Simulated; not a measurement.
The system is PtSe.

```xyz
2
Lattice="0.0000 2.7984 2.7984 2.7984 0.0000 2.7984 2.7984 2.7984 0.0000" Properties=species:S:1:pos:R:3 pbc="T T T"
Pt    2.7984    2.7984    2.7984
Se    0.0000    0.0000    0.0000
```

The cell comes from a database or a generator and needn't be the stable form of this composition.

* Program: an electronic-structure code
* Task: relaxation of cell and atoms
* Functional: HSE06
* Potentials or basis: built-in PAW
* Cutoff: 420 eV (not typed: the program's choice for these potentials)
* k mesh: 4 × 4 × 4
* Occupations: fermi-dirac, width 0.05 eV
* Spin: no spin polarisation

At the start: volume 21.91 Å³/atom.

**Question.** Where does the relaxation end?

**Answer.** It ends after 6 steps and the volume is 17.93 Å³/atom (-18.2 %); space group Fm-3m (No. 225, to 0.05 Å).

Step by step:
| step | energy change (eV) | largest force (eV/Å) | volume (Å³) |
| --- | --- | --- | --- |
| 1 | 0.0000 | 0.0000 | 43.83 |
| 2 | -0.4701 | 0.0000 | 37.73 |
| 3 | -0.4928 | 0.0000 | 34.74 |
| 4 | -0.5092 | 0.0000 | 36.00 |
| 5 | -0.5094 | 0.0000 | 35.86 |
| 6 | -0.5072 | 0.0000 | 35.86 |

Final structure:
```
CELL_PARAMETERS angstrom
0.00000 2.61741 2.61741
2.61741 0.00000 2.61741
2.61741 2.61741 0.00000
ATOMIC_POSITIONS crystal
Pt 0.50000 0.50000 0.50000
Se 0.00000 0.00000 0.00000
```

Caveat: the k mesh is coarse (spacing up to 0.49 Å⁻¹), so the values aren't converged, least of all with exact exchange; the volume moved by over 15 %; the plane-wave basis is chosen anew once the cell has moved, so the energies of steps on either side of that aren't comparable; the PAW data sets come from PBE, with cores solved anew for the run's functional, which leaves a small shift of forces and pressure.

A run of the HSE06 cell relaxation behind this (2 atoms in its input) needed 40 s on 2 threads of Arm Neoverse V1, with a peak memory of 0.74 GiB. Launch command: `dft run input.yaml --threads 2 --pin off --max-ram 5632MiB --backend cpu --events-out ev --progress --plain --runs-dir out`. The host was shared with other jobs. The program was a development build.
